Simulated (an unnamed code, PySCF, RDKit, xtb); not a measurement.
# C4H5BrCl2: which of the isomers drawn lies lowest?

Which of a sample of isomers of C4H5BrCl2 is the most stable in the gas at 298.15 K, and what are its properties? The sample is small against all isomers, and the most stable one of this formula need not be in it.

Plan: many cheap relaxations first (GFN2-xTB), then density-functional screening, relaxation at r2SCAN-D4/def2-SVP, vibrations (at GFN2-xTB) and a final energy. The numbers are computed, not measured.

## 1. Possible bonding patterns

Isomers were taken from a list of plausible structures; this is a sample, not all of them. That gives 14 candidates.

```csv
label,SMILES,spin
c055,C=C(Br)[C@H](Cl)CCl,singlet
c092,C/C=C/C(Cl)(Cl)Br,singlet
c093,ClC(Cl)C1(Br)CC1,singlet
c109,Cl[C@@H]1C[C@]1(Cl)CBr,singlet
c346,Cl[C@@H]1C[C@@]1(Cl)CBr,singlet
c468,C/C(Br)=C(\Cl)CCl,singlet
c520,Cl[C@@H](Br)[C@H]1C[C@@H]1Cl,singlet
c604,ClC(Cl)(Br)C1CC1,singlet
c641,C/C=C(\Cl)[C@H](Cl)Br,singlet
c650,Cl/C=C(/CCl)CBr,singlet
c674,C/C=C\C(Cl)(Cl)Br,singlet
c766,ClC(Cl)/C=C\CBr,singlet
c768,Cl/C=C/C[C@H](Cl)Br,singlet
c816,C/C(Br)=C(/Cl)CCl,singlet
```

Candidates are built by distance geometry, with a force field where one applies, in up to four conformers (letters a to d).

## 2. Search with GFN2-xTB

All 31 starts are relaxed the same way. One of them, c109a (taken from a list of plausible isomers, embedded by distance geometry and MMFF94), in full:

start.xyz reads:

```xyz
12
c109a
C      1.279571    -1.324180     0.356603
C      0.922953    -2.069880     1.594466
C      0.333586    -0.719864     1.336530
C     -1.099669    -0.564184     1.069155
Br    -2.152785    -0.725710     2.720106
Cl     0.724341    -1.905755    -1.206129
Cl     1.107466     0.625647     2.324840
H      2.312346    -0.955430     0.245136
H      0.257583    -2.955983     1.507554
H      1.715006    -2.213225     2.343800
H     -1.372802     0.459956     0.651828
H     -1.532025    -1.313819     0.381901
```

Command:

```
$ xtb start.xyz --gfn 2 --opt
```

Standard output, cut to the lines that bear on the results:

```text
* xtb version 6.7.1
[...]
          :  # basis functions                  51          :
[...]
          :  # electrons                        42          :
[...]
          :  Hamiltonian                  GFN2-xTB          :
[...]
          :  net charge                          0          :
          :  unpaired electrons                  0          :
[...]
   *** convergence criteria satisfied after 15 iterations ***
[...]
   *** GEOMETRY OPTIMIZATION CONVERGED AFTER 10 ITERATIONS ***
[...]
   *** convergence criteria satisfied after 3 iterations ***
[...]
         ::                     SUMMARY                     ::
         :::::::::::::::::::::::::::::::::::::::::::::::::::::
         :: total energy             -24.276322833643 Eh    ::
         :: gradient norm              0.000362873157 Eh/a0 ::
         :: HOMO-LUMO gap              4.911319914281 eV    ::
         ::.................................................::
         :: SCC energy               -24.443086667575 Eh    ::
         :: -> isotropic ES            0.014360167651 Eh    ::
         :: -> anisotropic ES          0.000111716648 Eh    ::
         :: -> anisotropic XC          0.003366872033 Eh    ::
         :: -> dispersion             -0.011267726431 Eh    ::
         :: repulsion energy           0.166763833932 Eh    ::
         :: add. restraining           0.000000000000 Eh    ::
         :: total charge              -0.000000000000 e     ::
         :::::::::::::::::::::::::::::::::::::::::::::::::::::
[...]
        21        2.0000           -0.4178694             -11.3708 (HOMO)
        22                         -0.2373817              -6.4595 (LUMO)
[...]
     #   Z          covCN         q      C6AA      α(0)
     1   6          3.786     0.057    19.632     6.311
     2   6          3.830    -0.076    21.923     6.662
     3   6          3.901     0.101    18.861     6.173
     4   6          3.770     0.016    20.337     6.427
     5  35          0.992    -0.158   189.379    22.188
     6  17          0.910    -0.174   104.584    15.645
     7  17          0.950    -0.172   104.553    15.643
     8   1          0.926     0.078     1.995     2.209
     9   1          0.926     0.083     1.944     2.180
    10   1          0.926     0.079     1.986     2.204
    11   1          0.926     0.079     1.990     2.206
    12   1          0.926     0.084     1.933     2.174
[...]
     #   Z sym  total        # sym  WBO       # sym  WBO       # sym  WBO
 ---------------------------------------------------------------------------
     1   6      3.893 --     2      0.970     8      0.966     6      0.956
                             3      0.943
     2   6      3.936 --    10      0.971     1      0.970     9      0.968
                             3      0.954
     3   6      3.899 --     4      1.022     2      0.954     1      0.943
                             7      0.940
     4   6      3.962 --     3      1.022    11      0.972    12      0.965
                             5      0.963
     5  35      1.022 --     4      0.963
     6  17      1.046 --     1      0.956
     7  17      1.043 --     3      0.940
     8   1      0.994 --     1      0.966
     9   1      0.993 --     2      0.968
[...]
molecular dipole:
                 x           y           z       tot (Debye)
 q only:        0.340      -0.383      -0.253
   full:        0.951      -0.093      -0.851       3.252
molecular quadrupole (traceless):
[...]
          | TOTAL ENERGY              -24.276322833643 Eh   |
          | GRADIENT NORM               0.000362873157 Eh/α |
          | HOMO-LUMO GAP               4.911319914281 eV   |
           -------------------------------------------------
[...]
```

## 3. What the search left

31 of the 31 relaxations converged. 31 distinct structures remain, the lowest 22 here:

```
label  start                  SMILES after     spin  energy (kcal/mol)
c468a  drawn             C/C(Br)=C(\Cl)CCl  singlet                0.0
c816a  drawn             C/C(Br)=C(/Cl)CCl  singlet                1.5
c650a  drawn               Cl/C=C(/CCl)CBr  singlet                2.9
c109a  drawn        Cl[C@@H]1C[C@]1(Cl)CBr  singlet                2.9
c346c  drawn       Cl[C@@H]1C[C@@]1(Cl)CBr  singlet                3.4
c109b  drawn        Cl[C@@H]1C[C@]1(Cl)CBr  singlet                3.7
c641a  drawn         C/C=C(\Cl)[C@H](Cl)Br  singlet                3.9
c346b  drawn       Cl[C@@H]1C[C@@]1(Cl)CBr  singlet                4.8
c346a  drawn       Cl[C@@H]1C[C@@]1(Cl)CBr  singlet                5.1
c650b  drawn               Cl/C=C(/CCl)CBr  singlet                5.1
c641b  drawn         C/C=C(\Cl)[C@H](Cl)Br  singlet                5.4
c093b  drawn              ClC(Cl)C1(Br)CC1  singlet                5.7
c520b  drawn  Cl[C@@H](Br)[C@H]1C[C@@H]1Cl  singlet                5.9
c520a  drawn  Cl[C@@H](Br)[C@H]1C[C@@H]1Cl  singlet                6.1
c093a  drawn              ClC(Cl)C1(Br)CC1  singlet                6.7
c604b  drawn              ClC(Cl)(Br)C1CC1  singlet                6.8
c604a  drawn              ClC(Cl)(Br)C1CC1  singlet                7.0
c768a  drawn           Cl/C=C/C[C@H](Cl)Br  singlet                7.3
c768b  drawn           Cl/C=C/C[C@H](Cl)Br  singlet                7.5
c768d  drawn           Cl/C=C/C[C@H](Cl)Br  singlet                7.7
c055a  drawn           C=C(Br)[C@H](Cl)CCl  singlet                7.8
c768c  drawn           Cl/C=C/C[C@H](Cl)Br  singlet                7.8
```

## 4. Screening with a density functional

A choice of the minima (the low ones first, few conformers of a pattern, up to a cap) and the lowest that fell apart get a single point at r2SCAN-D4/def2-SVP on the tight-binding geometry, and one at HF/STO-3G for comparison. The lowest singlets are also tried as triplets at the same geometry (label ending in t). Within 30 kcal/mol but not screened, among others: c346a, c768a, c768b, c768d, c055a, c768c, c055d, c055c, c055b, c092b and 5 more. The first, c468a:

input.yaml reads:

```yaml
crystal:
  periodic: [false, false, false]
  atoms:
    - {symbol: C, position_ang: [-1.013490, 0.962927, 2.782735]}
    - {symbol: C, position_ang: [-0.565083, 1.053844, 1.367993]}
    - {symbol: C, position_ang: [0.616941, 1.470299, 0.915919]}
    - {symbol: C, position_ang: [1.042191, 1.585943, -0.504101]}
    - {symbol: Br, position_ang: [-1.880956, 0.467341, 0.119455]}
    - {symbol: Cl, position_ang: [1.816850, 2.016270, 2.048134]}
    - {symbol: Cl, position_ang: [0.792233, 3.279452, -1.069623]}
    - {symbol: H, position_ang: [-1.258001, -0.070698, 3.029542]}
    - {symbol: H, position_ang: [-0.239488, 1.317961, 3.457116]}
    - {symbol: H, position_ang: [-1.914906, 1.558816, 2.925854]}
    - {symbol: H, position_ang: [2.105234, 1.376316, -0.615370]}
    - {symbol: H, position_ang: [0.456189, 0.946365, -1.162146]}
basis:
  gaussian: {orbitals: def2-SVP}
hamiltonian: {xc: r2scan, dispersion: d4}
scf: {lower_state_search: "off"}
```

Command:

```
$ dft run input.yaml --threads 4 --pin off --max-ram 7830MiB --events-out events.jsonl --progress --plain --runs-dir runs
```

Standard output, cut to the lines that bear on the results:

```text
Warning: RAYON_NUM_THREADS=4 ignored (pool sized by the plan → 4); use --threads N
Functional definition: r2SCAN
  name "r2SCAN"
[...]
1657 factors; their error is unknown
[...]
mean field -99297.01145722 eV, -3649.0978651211 hartree, gradient 6.6e-6 eV, S^2 0.000000; 0 other end points of the search recorded, 0 dependent functions left out
reference -99297.01146592 eV, -3649.0978654408 hartree; 49, 49 occupied and 100, 100 virtual orbitals, 1657 factors
Total energy: -99297.11529716 eV, -3649.1016811683 hartree
Checks for a lower state left out: stability, starts, cluster_reference, orbital_swaps, neighbouring_geometries, increment
```

Run time: 2.4 s. Hardware: 4 threads of Arm Neoverse V2, shared host; peak memory 0.22 GiB.

Relative energies in kcal/mol, each column from its lowest structure that stays in one piece:

| label | SMILES | spin | GFN2-xTB | HF/STO-3G | r2SCAN-D4/def2-SVP |
| --- | --- | --- | --- | --- | --- |
| c468a | C/C(Br)=C(\Cl)CCl | singlet | 0.0 | 0.0 | 0.0 |
| c650a | Cl/C=C(/CCl)CBr | singlet | 2.9 | 3.9 | 0.3 |
| c816a | C/C(Br)=C(/Cl)CCl | singlet | 1.5 | 2.4 | 2.3 |
| c641b | C/C=C(\Cl)[C@H](Cl)Br | singlet | 5.4 | 7.3 | 2.8 |
| c650b | Cl/C=C(/CCl)CBr | singlet | 5.1 | 6.6 | 3.1 |
| c641a | C/C=C(\Cl)[C@H](Cl)Br | singlet | 3.9 | 6.7 | 4.4 |
| c109a | Cl[C@@H]1C[C@]1(Cl)CBr | singlet | 2.9 | 3.6 | 7.1 |
| c109b | Cl[C@@H]1C[C@]1(Cl)CBr | singlet | 3.7 | 4.1 | 7.3 |
| c520a | Cl[C@@H](Br)[C@H]1C[C@@H]1Cl | singlet | 6.1 | 5.7 | 8.4 |
| c093b | ClC(Cl)C1(Br)CC1 | singlet | 5.7 | 7.7 | 8.8 |
| c346c | Cl[C@@H]1C[C@@]1(Cl)CBr | singlet | 3.4 | 4.9 | 8.9 |
| c346b | Cl[C@@H]1C[C@@]1(Cl)CBr | singlet | 4.8 | 5.6 | 9.2 |
| c093a | ClC(Cl)C1(Br)CC1 | singlet | 6.7 | 7.3 | 9.6 |
| c520b | Cl[C@@H](Br)[C@H]1C[C@@H]1Cl | singlet | 5.9 | 5.3 | 9.7 |
| c604a | ClC(Cl)(Br)C1CC1 | singlet | 7.0 | 12.4 | 11.5 |
| c604b | ClC(Cl)(Br)C1CC1 | singlet | 6.8 | 11.4 | 12.4 |
| c468at | C/C(Br)=C(\Cl)CCl | triplet | – | – | 81.9 |
| c650at | Cl/C=C(/CCl)CBr | triplet | – | – | 82.1 |

## 5. Refinement at r2SCAN-D4/def2-SVP

6 candidates are relaxed at r2SCAN-D4/def2-SVP (chosen among the lowest in one piece, one conformer a pattern). The first, c468a:

Edit input.yaml of step 4 so:

```diff
@@ -16,4 +16,10 @@
 basis:
-  gaussian: {orbitals: def2-SVP}
-hamiltonian: {xc: r2scan, dispersion: d4}
-scf: {lower_state_search: "off"}
+  gaussian:
+    orbitals: def2-SVP
+hamiltonian:
+  xc: r2scan
+  dispersion: d4
+scf:
+  lower_state_search: "off"
+relax:
+  f_tol: 0.006
```

Command:

```
$ dft run input.yaml --threads 4 --pin off --max-ram 7830MiB --events-out events.jsonl --progress --plain --runs-dir runs
```

Standard output, cut to the lines that bear on the results:

```text
Warning: RAYON_NUM_THREADS=4 ignored (pool sized by the plan → 4); use --threads N
[...]
[... 2 set-up lines as earlier in the session ...]
[...]
1657 factors; their error is unknown
[...]
mean field -99297.01145646 eV, -3649.0978650931 hartree, gradient 3.3e-6 eV, S^2 0.000000; 0 other end points of the search recorded, 0 dependent functions left out
[...]
reference -99297.01146516 eV, -3649.0978654128 hartree; 49, 49 occupied and 100, 100 virtual orbitals, 1657 factors
relax step   1: F+E_penalty+E_count = -99297.11528769 eV  Δ(F+E_penalty+E_count) = +0.000e0 eV  max|allowed force component| = 7.690e-1 eV/Å  Δτ_max = 0.0000 Å  (20 SCF iters, accepted)
[...]
relax step   3: F+E_penalty+E_count = -99297.14519972 eV  Δ(F+E_penalty+E_count) = -3.394e-3 eV  max|allowed force component| = 6.267e-2 eV/Å  Δτ_max = 0.0341 Å  (21 SCF iters, accepted)
[...]
Atom 3 at     1.033728     1.606880    -0.513868 Å, force    -0.000415     0.000177    -0.000144 eV/Å
Atom 4 at    -1.878265     0.392045     0.134246 Å, force     0.000443     0.000390     0.000227 eV/Å
Atom 5 at     1.777127     2.144746     2.033645 Å, force    -0.000401     0.000535    -0.000349 eV/Å
Atom 6 at     0.971464     3.317597    -1.105461 Å, force     0.000024    -0.000219     0.000089 eV/Å
Atom 7 at    -1.280924    -0.100911     3.045359 Å, force     0.000171    -0.000231     0.000348 eV/Å
Atom 8 at    -0.221074     1.282736     3.468012 Å, force    -0.000052     0.000038     0.000171 eV/Å
Atom 9 at    -1.914769     1.551920     2.952692 Å, force     0.000014    -0.000237    -0.000122 eV/Å
Atom 10 at     2.076171     1.278153    -0.623133 Å, force    -0.000225     0.000024     0.000112 eV/Å
Atom 11 at     0.381725     1.014835    -1.166307 Å, force     0.000124     0.000324     0.000113 eV/Å
Dipole moment:    -0.084423    -0.366219     0.224262 e Å
Checks for a lower state left out: stability, starts, cluster_reference, orbital_swaps, neighbouring_geometries, increment
```

It took 29 s on 4 threads of Arm Neoverse V2, shared host; peak memory 0.23 GiB.

Energy change by step (eV): 0.0000, -0.0265, -0.0299, -0.0307, -0.0315, -0.0322, -0.0326, -0.0327, -0.0327, -0.0327, -0.0327.

After the run. Bond lengths: C1–C2 1.489 Å, C2–C3 1.350 Å, C3–C4 1.487 Å, C2–Br5 1.910 Å, C3–Cl6 1.751 Å, C4–Cl7 1.811 Å, C1–H8 1.102 Å, C1–H9 1.097 Å, C1–H10 1.102 Å, C4–H11 1.098 Å, C4–H12 1.096 Å. Some angles: C1–C2–C3 127.6°, C1–C2–Br5 113.3°, C3–C2–Br5 119.1°, C2–C3–C4 127.5°, C2–C3–Cl6 119.2°, C4–C3–Cl6 113.2°, C3–C4–Cl7 111.3°, C2–C1–H8 110.5°, C2–C1–H9 110.7°, C2–C1–H10 110.2°.

## 6. Ranking at r2SCAN-D4/def2-SVP

```
label     spin  r2SCAN-D4/def2-SVP (kcal/mol)  r2SCAN-D4/def2-SVP, relaxed (kcal/mol)  time
c468a  singlet                            0.0                                     0.0  29 s
c650a  singlet                            0.3                                     0.0  22 s
c816a  singlet                            2.3                                     1.7  31 s
c641b  singlet                            2.8                                     2.6  17 s
c109a  singlet                            7.1                                     7.3  23 s
c520a  singlet                            8.4                                     8.6  20 s
```

c468a: Bond lengths: C1–C2 1.489 Å, C2–C3 1.350 Å, C3–C4 1.487 Å, C2–Br5 1.910 Å, C3–Cl6 1.751 Å, C4–Cl7 1.811 Å, C1–H8 1.102 Å, C1–H9 1.097 Å, C1–H10 1.102 Å, C4–H11 1.098 Å, C4–H12 1.096 Å. Some angles: C1–C2–C3 127.6°, C1–C2–Br5 113.3°, C3–C2–Br5 119.1°, C2–C3–C4 127.5°, C2–C3–Cl6 119.2°, C4–C3–Cl6 113.2°, C3–C4–Cl7 111.3°, C2–C1–H8 110.5°, C2–C1–H9 110.7°, C2–C1–H10 110.2°.

c650a: Bond lengths: C1–C2 1.347 Å, C2–C3 1.495 Å, C2–C4 1.485 Å, C4–Br5 1.981 Å, C1–Cl6 1.725 Å, C3–Cl7 1.817 Å, C1–H8 1.094 Å, C3–H9 1.098 Å, C3–H10 1.100 Å, C4–H11 1.098 Å, C4–H12 1.095 Å. Some angles: C1–C2–C3 118.7°, C1–C2–C4 123.7°, C3–C2–C4 117.7°, C2–C1–Cl6 124.5°, C2–C3–Cl7 111.2°, C2–C4–Br5 110.7°, C2–C1–H8 122.4°, Cl6–C1–H8 113.1°, C2–C3–H9 112.1°, C2–C3–H10 110.8°.

c816a: Bond lengths: C1–C2 1.494 Å, C2–C3 1.352 Å, C3–C4 1.492 Å, C2–Br5 1.893 Å, C3–Cl6 1.736 Å, C4–Cl7 1.816 Å, C1–H8 1.098 Å, C1–H9 1.101 Å, C1–H10 1.103 Å, C4–H11 1.097 Å, C4–H12 1.097 Å. Some angles: C1–C2–C3 125.4°, C1–C2–Br5 113.8°, C3–C2–Br5 120.7°, C2–C3–C4 123.4°, C2–C3–Cl6 122.5°, C4–C3–Cl6 114.0°, C3–C4–Cl7 112.0°, C2–C1–H8 111.8°, C2–C1–H9 109.6°, C2–C1–H10 111.1°.

c641b: Bond lengths: C1–C2 1.487 Å, C2–C3 1.345 Å, C3–C4 1.488 Å, C4–Br5 1.972 Å, C3–Cl6 1.738 Å, C4–Cl7 1.787 Å, C1–H8 1.104 Å, C1–H9 1.098 Å, C1–H10 1.103 Å, C2–H11 1.098 Å, C4–H12 1.096 Å. Some angles: C1–C2–C3 127.1°, C2–C3–C4 121.9°, C2–C3–Cl6 122.6°, C4–C3–Cl6 115.5°, C3–C4–Br5 111.3°, C3–C4–Cl7 112.2°, Br5–C4–Cl7 110.4°, C1–C2–H11 117.2°, C3–C2–H11 115.7°, C2–C1–H8 110.4°.

## 7. Are they minima? Harmonic frequencies

The lowest few in one piece go on as finalists (c520a drops out). In this search the thermal terms come from GFN2-xTB at its own nearest minimum. The first, c468a:

start.xyz reads:

```xyz
12
c468a
C     -1.013734     0.937490     2.792312
C     -0.573038     1.030627     1.373555
C      0.599304     1.508719     0.904457
C      1.033728     1.606880    -0.513868
Br    -1.878265     0.392045     0.134246
Cl     1.777127     2.144746     2.033645
Cl     0.971464     3.317597    -1.105461
H     -1.280924    -0.100911     3.045359
H     -0.221074     1.282736     3.468012
H     -1.914769     1.551920     2.952692
H      2.076171     1.278153    -0.623133
H      0.381725     1.014835    -1.166307
```

Command:

```
$ xtb start.xyz --gfn 2 --ohess tight
```

Standard output, cut to the lines that bear on the results:

```text
* xtb version 6.7.1
[...]
          :  # basis functions                  51          :
[...]
          :  # electrons                        42          :
[...]
          :  Hamiltonian                  GFN2-xTB          :
[...]
          :  net charge                          0          :
          :  unpaired electrons                  0          :
[...]
   *** convergence criteria satisfied after 15 iterations ***
[...]
   *** GEOMETRY OPTIMIZATION CONVERGED AFTER 12 ITERATIONS ***
[...]
   *** convergence criteria satisfied after 3 iterations ***
[...]
         ::                     SUMMARY                     ::
         :::::::::::::::::::::::::::::::::::::::::::::::::::::
         :: total energy             -24.281007195211 Eh    ::
         :: gradient norm              0.000218625285 Eh/a0 ::
         :: HOMO-LUMO gap              3.857628125904 eV    ::
         ::.................................................::
         :: SCC energy               -24.465385784962 Eh    ::
         :: -> isotropic ES            0.012422289449 Eh    ::
         :: -> anisotropic ES         -0.001060350719 Eh    ::
         :: -> anisotropic XC          0.004480917696 Eh    ::
         :: -> dispersion             -0.011480297323 Eh    ::
         :: repulsion energy           0.184378589752 Eh    ::
         :: add. restraining           0.000000000000 Eh    ::
         :: total charge              -0.000000000000 e     ::
         :::::::::::::::::::::::::::::::::::::::::::::::::::::
[...]
        21        2.0000           -0.4093742             -11.1396 (HOMO)
        22                         -0.2676091              -7.2820 (LUMO)
[...]
molecular dipole:
                 x           y           z       tot (Debye)
 q only:       -0.086      -0.769       0.492
   full:        0.496      -0.344       0.822       2.592
molecular quadrupole (traceless):
[...]
          | TOTAL ENERGY              -24.281007195573 Eh   |
          | TOTAL ENTHALPY            -24.193242298644 Eh   |
          | TOTAL FREE ENERGY         -24.239186601445 Eh   |
          | GRADIENT NORM               0.000221822039 Eh/α |
[...]
```

## 8. Thermal terms of the finalists

As xtb prints them, at 298.15 K, with its own treatment of low modes:

```csv
label,SMILES,spin,lowest mode (cm⁻¹),zero-point (kcal/mol),G − E (kcal/mol)
c468a,C/C(Br)=C(\Cl)CCl,singlet,21,48.9,26.2
c650a,Cl/C=C(/CCl)CBr,singlet,34,49.2,26.7
c816a,C/C(Br)=C(/Cl)CCl,singlet,44,48.9,26.1
c641b,C/C=C(\Cl)[C@H](Cl)Br,singlet,33,48.6,26.0
c109a,Cl[C@@H]1C[C@]1(Cl)CBr,singlet,40,49.6,27.7
```

## 9. Last filter: a higher level

Single points at CCSD(T)/def2-SVP + MP2/def2-TZVPP - MP2/def2-SVP on the refined geometries decide the order.

c468a, CCSD(T)/def2-SVP:

input.yaml reads:

```yaml
crystal:
  periodic: [false, false, false]
  atoms:
    - {symbol: C, position_ang: [-1.013734, 0.937490, 2.792312]}
    - {symbol: C, position_ang: [-0.573038, 1.030627, 1.373555]}
    - {symbol: C, position_ang: [0.599304, 1.508719, 0.904457]}
    - {symbol: C, position_ang: [1.033728, 1.606880, -0.513868]}
    - {symbol: Br, position_ang: [-1.878265, 0.392045, 0.134246]}
    - {symbol: Cl, position_ang: [1.777127, 2.144746, 2.033645]}
    - {symbol: Cl, position_ang: [0.971464, 3.317597, -1.105461]}
    - {symbol: H, position_ang: [-1.280924, -0.100911, 3.045359]}
    - {symbol: H, position_ang: [-0.221074, 1.282736, 3.468012]}
    - {symbol: H, position_ang: [-1.914769, 1.551920, 2.952692]}
    - {symbol: H, position_ang: [2.076171, 1.278153, -0.623133]}
    - {symbol: H, position_ang: [0.381725, 1.014835, -1.166307]}
basis:
  gaussian:
    orbitals: def2-SVP
correlation:
  method: ccsd_t
  frozen_orbitals: {C: 1, H: 0, Cl: 5, Br: 9}
```

Command:

```
$ dft run input.yaml --threads 4 --pin off --max-ram 7830MiB --events-out events.jsonl --progress --plain --runs-dir runs
```

Standard output, cut to the lines that bear on the results:

```text
Warning: RAYON_NUM_THREADS=4 ignored (pool sized by the plan → 4); use --threads N
Functional definition: HF
  name "HF"
[...]
1469 factors; integrals over basis functions are off by at most 1.2e-3 eV
[...]
mean field -99186.76208122 eV, -3645.0462752829 hartree, gradient 6.8e-6 eV, S^2 0.000000; 0 other end points of the search recorded, 0 dependent functions left out; unrestricted orbitals would lower it
23 core orbitals not correlated: weight in the atoms' cores, before any rotation towards them, 1.000 or more for the frozen orbitals, at most 0.000 for the correlated occupied ones
reference -99186.76208122 eV, -3645.0462752829 hartree; 26, 26 occupied and 100, 100 virtual orbitals, 1469 factors
second order -28.59809082 eV of doubles, -0.00000000 eV of singles
cycle   1  -29.25045756 eV  change   -6.5e-1 eV  update   1.2e-1
[...]
cycle   8  -30.10226447 eV  change   -1.5e-5 eV  update   5.0e-5
perturbative correction -0.96771145 eV, -0.0355627399 hartree
Total energy: -99217.83205714 eV, -3646.1880758380 hartree
```

Wall time 40 s (4 threads of Arm Neoverse V2, shared host); peak memory 1.2 GiB.

(Part 1 of 2 ends here.)
